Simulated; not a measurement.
# interstitial H in Mg: molecular dynamics, part 3 of 3

The plan is to see whether the interstitial stays in its void or moves on. The start is relaxed first. Runs: 130 steps of 0.75 fs under a Langevin thermostat at 1200 K; 150 steps of 0.5 fs under a Langevin thermostat at 1680 K. The host cell (hcp) has 12 atoms; the extra atom is the last.

DFT PBE, plane waves, PAW, scalar-relativistic, no spin polarisation. Earlier steps stand in the parts before.

### 8 The output, continued: dynamics from the last frame of the run before

The log, continued, cut to the lines that bear on the results:

```text
md step    42: t =    21.00 fs  T =  1378.5 K  F+E_penalty+E_count = -23098.94205934 eV  E_kin = 2.316387 eV  (5 SCF iters)
[...]
md step    65: t =    32.50 fs  T =  1767.8 K  F+E_penalty+E_count = -23099.06287487 eV  E_kin = 2.970606 eV  (4 SCF iters)
[...]
md step    88: t =    44.00 fs  T =  1888.6 K  F+E_penalty+E_count = -23098.86431684 eV  E_kin = 3.173505 eV  (5 SCF iters)
[...]
  atom   3  Mg    -0.93476020     0.70484114     0.52929585
  atom   4  Mg    -0.30383882    -1.08285815    -0.33522421
  atom   5  Mg     0.07190866    -0.11406796    -0.58783216
  atom   6  Mg     0.01000101     0.15666111    -0.92236053
  atom   7  Mg     0.02365745     0.21080748     0.76142569
  atom   8  Mg     1.50601754    -1.40393963    -1.10883838
[...]
--- MD trajectory: 150 steps, t = 0.0 → 75.0 fs ---
  final state: T = 2388.5 K   F+E_penalty+E_count = -23098.08807040 eV   E_kin = 4.013650 eV
```

Run time: 15 min. Hardware: 1 thread of Arm Neoverse V1, shared host; peak memory 0.59 GiB.

### 9 What the atoms did

One step in 8; energies are changes from step 0; msd is the mean square displacement from the start, the centre of mass held:

```
time (fs)  T (K)  potential energy change (meV/atom)  msd H (Å²)  msd Mg (Å²)
      0.0   1551                                 0.0       0.000        0.000
      4.0   1386                                11.5       0.008        0.002
      8.0   1203                                29.8       0.059        0.007
     12.0   1082                                43.3       0.269        0.014
     16.0   1005                                48.9       0.541        0.022
     20.0   1240                                44.1       0.653        0.030
     24.0   1236                                38.1       0.659        0.036
     28.0   1126                                38.9       0.638        0.040
     32.0   1522                                34.1       0.643        0.049
     36.0   2051                                27.3       0.616        0.062
     40.0   2049                                34.3       0.886        0.078
     44.0   1889                                48.6       1.428        0.094
     48.0   2190                                62.8       1.903        0.112
     52.0   1758                                88.6       1.985        0.133
     56.0   1858                               115.8       1.994        0.154
     60.0   1499                               137.4       2.205        0.167
     64.0   1942                               146.2       3.074        0.171
     68.0   1760                               140.1       3.985        0.172
     72.0   1542                               125.5       4.823        0.167
     75.0   2389                               108.3       5.751        0.163
```

time (fs), T (K) and a bar:
```
      0.0       1551 ##########
      3.5       1374 ######
      6.5       1131 
     10.0       1405 #######
     13.0       1136 #
     16.5       1114 
     19.5       1346 #####
     23.0       1363 ######
     26.0       1223 ###
     29.5       1423 #######
     32.5       1768 ###############
     36.0       2051 ######################
     39.0       1839 #################
     42.5       1918 ###################
     45.5       2316 ############################
     49.0       2043 ######################
     52.0       1758 ###############
     55.5       1956 ####################
     58.5       1415 #######
     62.0       1820 #################
     65.0       1781 ################
     68.5       1934 ###################
     71.5       1767 ###############
     75.0       2389 ##############################
```

Pair distribution over the second half of the run:

```
r (Å)  g Mg–Mg  g Mg–H
 0.68     0.00    0.00
 0.84     0.00    0.00
 1.00     0.00    0.00
 1.16     0.00    0.00
 1.32     0.00    0.00
 1.48     0.00    0.00
 1.64     0.00    0.00
 1.80     0.00    2.06
 1.96     0.00    2.43
 2.12     0.00    1.17
 2.28     0.00    2.08
 2.44     0.21    1.84
```

First peaks of g(r) (not always the tallest), and, where a minimum follows, the mean number of second-named atoms round a first-named one up to the next minimum:

| pair | peak (Å) | height | minimum (Å) | neighbours |
| --- | --- | --- | --- | --- |
| Mg–H | 1.88 | 3.1 | - | - |

### 10 Snapshots as a file

Extended XYZ, with forces in eV/Å:

```xyz
13
Lattice="6.420 0.000 0.000 -4.815 8.340 0.000 0.000 0.000 5.213" Properties=species:S:1:pos:R:3:forces:R:3 pbc="T T T" time_fs=9.5 T=1411 dE=0.4770
Mg   -0.276    0.202    0.405   -0.242   -0.674   -0.487
Mg    0.215    2.146    2.357   -0.124   -0.168   -0.090
Mg   -1.328    3.073   -0.182   -0.688   -0.621    0.078
Mg   -1.738    4.902    2.507    0.882    0.242    0.331
Mg   -3.333    5.471    0.211   -0.429   -0.378   -0.433
Mg   -3.600    7.419    2.853    1.355   -0.011    0.465
Mg    2.927   -0.457    0.485    0.416    0.673    0.116
Mg    3.796    2.127    2.516   -0.792   -0.690   -0.352
Mg    1.485    2.251   -0.381    1.066    0.489    0.567
Mg    1.900    4.297    2.728   -0.554    0.862   -0.017
Mg   -0.069    5.469   -0.004    0.711    0.520    0.170
Mg    0.229    7.704    2.927   -1.513   -0.302    0.159
H    -1.516    7.952    3.878   -0.089    0.056   -0.505
13
Lattice="6.420 0.000 0.000 -4.815 8.340 0.000 0.000 0.000 5.213" Properties=species:S:1:pos:R:3:forces:R:3 pbc="T T T" time_fs=19.0 T=1276 dE=0.5934
Mg   -0.318    0.207    0.402   -0.132   -0.634   -0.429
Mg    0.174    2.218    2.272    0.126   -0.135   -0.082
Mg   -1.289    3.155   -0.191   -0.700   -0.781    0.102
Mg   -1.730    4.831    2.609    0.928    0.538    0.212
Mg   -3.367    5.408    0.364   -0.200   -0.157   -0.697
Mg   -3.562    7.397    2.907    1.178    0.047    0.411
Mg    2.985   -0.492    0.534    0.165    0.588   -0.081
Mg    3.808    2.132    2.503   -0.945   -0.796   -0.332
Mg    1.477    2.208   -0.479    0.980    0.296    0.639
Mg    1.879    4.346    2.786   -0.582    0.714    0.161
Mg   -0.012    5.508    0.056    0.614    0.436    0.243
Mg    0.256    7.682    2.943   -1.182   -0.406   -0.146
H    -1.150    8.236    4.007   -0.250    0.289    0.000
13
Lattice="6.420 0.000 0.000 -4.815 8.340 0.000 0.000 0.000 5.213" Properties=species:S:1:pos:R:3:forces:R:3 pbc="T T T" time_fs=28.0 T=1126 dE=0.5059
Mg   -0.338    0.203    0.323   -0.026   -0.423    0.084
Mg    0.176    2.252    2.311    0.001   -0.428   -0.385
Mg   -1.223    3.195   -0.178   -0.716   -1.116    0.231
Mg   -1.655    4.842    2.752    0.643    0.545   -0.224
Mg   -3.326    5.379    0.429   -0.100   -0.113   -0.706
Mg   -3.443    7.433    2.985    0.658    0.117    0.373
Mg    3.014   -0.535    0.609    0.298    0.725   -0.537
Mg    3.794    2.147    2.461   -0.737   -0.877   -0.306
Mg    1.554    2.196   -0.517    0.901    0.194    0.928
Mg    1.897    4.335    2.759   -0.510    0.864    0.287
Mg    0.021    5.512    0.043    0.720    0.535    0.488
Mg    0.224    7.582    2.987   -0.267   -0.499   -0.701
H    -1.169    8.297    3.787   -0.866    0.476    0.468
13
Lattice="6.420 0.000 0.000 -4.815 8.340 0.000 0.000 0.000 5.213" Properties=species:S:1:pos:R:3:forces:R:3 pbc="T T T" time_fs=37.5 T=1975 dE=0.3665
Mg   -0.385    0.290    0.226   -0.029   -0.510    0.413
Mg    0.172    2.296    2.303    0.003   -0.682   -0.407
Mg   -1.132    3.179   -0.171   -0.894   -1.123    0.165
Mg   -1.556    4.929    2.891    0.141    0.257   -0.677
Mg   -3.313    5.357    0.374    0.114   -0.061   -0.517
Mg   -3.294    7.470    3.131   -0.027    0.091    0.103
Mg    2.984   -0.522    0.654    0.301    0.664   -0.504
Mg    3.829    2.178    2.408   -0.687   -0.811   -0.248
Mg    1.618    2.218   -0.569    0.990    0.113    1.009
Mg    1.919    4.301    2.643   -0.334    1.076    0.425
Mg    0.037    5.490    0.111    0.784    0.803    0.634
Mg    0.124    7.488    3.015   -0.334    0.072   -0.445
H    -1.579    8.456    3.660   -0.028    0.112    0.049
13
Lattice="6.420 0.000 0.000 -4.815 8.340 0.000 0.000 0.000 5.213" Properties=species:S:1:pos:R:3:forces:R:3 pbc="T T T" time_fs=47.0 T=1768 dE=0.7510
Mg   -0.458    0.343    0.242    0.051   -0.719    0.239
Mg    0.176    2.286    2.272    0.151   -0.545   -0.004
Mg   -0.995    3.140   -0.161   -1.046   -0.664   -0.118
Mg   -1.441    5.069    2.932   -0.186   -0.651   -0.714
Mg   -3.279    5.318    0.357    0.365    0.179   -0.830
Mg   -3.136    7.388    3.215   -0.850   -0.003   -0.013
Mg    3.003   -0.464    0.694    0.133    0.472   -0.349
Mg    3.806    2.205    2.468   -0.117   -0.969   -0.338
Mg    1.727    2.124   -0.588    0.816    0.095    0.770
Mg    2.053    4.251    2.516   -0.836    1.066    0.874
Mg    0.026    5.531    0.168    0.804    0.784    0.685
Mg    0.049    7.405    3.054    0.338    0.629   -0.378
H    -2.051    8.886    3.582    0.378    0.327    0.176
13
Lattice="6.420 0.000 0.000 -4.815 8.340 0.000 0.000 0.000 5.213" Properties=species:S:1:pos:R:3:forces:R:3 pbc="T T T" time_fs=56.0 T=1858 dE=1.5048
Mg   -0.515    0.409    0.224    0.277   -1.080    0.358
Mg    0.169    2.315    2.261    0.317   -0.402   -0.048
Mg   -0.838    3.051   -0.250   -1.165    0.404   -0.108
Mg   -1.392    5.174    2.857   -0.214   -1.478   -0.557
Mg   -3.217    5.268    0.356    0.573    0.314   -1.112
Mg   -3.050    7.317    3.301   -0.813    0.625   -0.183
Mg    3.086   -0.399    0.670   -0.089    0.217    0.119
Mg    3.766    2.259    2.548    0.655   -1.550   -0.524
Mg    1.777    2.029   -0.624    0.461    0.469    0.912
Mg    2.210    4.232    2.477   -1.641    1.283    1.120
Mg    0.054    5.578    0.163    0.643    0.334    0.781
Mg    0.058    7.314    3.132    0.737    1.198   -0.681
H    -1.871    9.018    4.004    0.259   -0.337   -0.076
13
Lattice="6.420 0.000 0.000 -4.815 8.340 0.000 0.000 0.000 5.213" Properties=species:S:1:pos:R:3:forces:R:3 pbc="T T T" time_fs=65.5 T=1714 dE=1.8893
Mg   -0.438    0.411    0.136    0.275   -1.177    0.588
Mg    0.215    2.311    2.265    0.096   -0.479   -0.390
Mg   -0.784    2.990   -0.364   -1.019    0.948    0.199
Mg   -1.293    5.211    2.749   -0.467   -1.687   -0.405
Mg   -3.066    5.255    0.328    0.435    0.122   -0.935
Mg   -3.067    7.295    3.381   -0.612    0.372   -0.641
Mg    3.145   -0.370    0.624   -0.059   -0.233    0.878
Mg    3.667    2.252    2.588    1.500   -1.807   -0.821
Mg    1.872    1.981   -0.648   -0.190    0.635    1.068
Mg    2.264    4.251    2.471   -1.752    1.722    0.965
Mg    0.142    5.611    0.114    0.564   -0.035    0.831
Mg    0.148    7.257    3.137    0.713    1.482   -1.022
H    -1.401    9.355    4.616    0.514    0.136   -0.315
13
Lattice="6.420 0.000 0.000 -4.815 8.340 0.000 0.000 0.000 5.213" Properties=species:S:1:pos:R:3:forces:R:3 pbc="T T T" time_fs=75.0 T=2389 dE=1.4085
Mg   -0.372    0.359    0.125    0.276   -0.598    0.866
Mg    0.307    2.323    2.299   -0.079   -0.611   -0.783
Mg   -0.798    2.974   -0.434   -0.935    0.705    0.529
Mg   -1.249    5.159    2.702   -0.304   -1.083   -0.335
Mg   -2.918    5.252    0.304    0.072   -0.114   -0.588
Mg   -3.219    7.319    3.433    0.010    0.157   -0.922
Mg    3.201   -0.423    0.549    0.024    0.211    0.761
Mg    3.615    2.092    2.571    1.506   -1.404   -1.109
Mg    1.969    1.983   -0.622   -0.096    0.426    1.383
Mg    2.318    4.272    2.553   -1.219    1.585    0.610
Mg    0.240    5.700    0.053    0.566   -0.647    1.136
Mg    0.214    7.275    3.170    0.117    1.334   -1.596
H    -0.870    9.802    4.732    0.062    0.040    0.048
```

Reading of run 2. Against a set 1680 K the second half averages 1878 K with a spread of 203 K (in equilibrium 13 atoms would scatter by about 380 K, over a far longer run). By the end 1 of 13 atoms (1 H) stand more than 1.94 Å from where they began, which a hop or a large turn of a group can both give. The interstitial H13 strays up to 2.41 Å from where this run began and ends 2.41 Å from it (the host's drift taken out).

### 11 Results

This closing draws on all 3 parts.

| quantity | value |
| --- | --- |
| relaxation of the start | 1 moves, 0.016 eV lower |
| run 1: length | 130 steps of 0.75 fs |
| run 1: temperature, first and last step | 1108 and 728 K |
| run 1: temperature, second half | mean 899 K, from 664 to 1225 K |
| run 1: potential energy, second half | +117 meV/atom from this run's first step |
| run 1: mean square displacement, second half | H 0.480, Mg 0.160 Å² |
| run 2: length | 150 steps of 0.5 fs |
| run 2: temperature, first and last step | 1551 and 2389 K |
| run 2: temperature, second half | mean 1878 K, from 1299 to 2389 K |
| run 2: potential energy, second half | +99 meV/atom from this run's first step |
| run 2: mean square displacement, second half | H 2.6, Mg 0.138 Å² |

**Reading.** Mean temperatures of the second halves: 899 K, 1878 K. In the last run: the interstitial H13 strays up to 2.41 Å from where this run began and ends 2.41 Å from it (the host's drift taken out). A run of 75 fs with 13 atoms shows the motion but fixes no equilibrium value. The nuclei move classically, without zero-point motion, which matters most for hydrogen. The cell holds an odd number of electrons and spin is off, so an unpaired electron is smeared over both spins. The settings are cheap ones for dynamics (low accuracy level or one k-point).
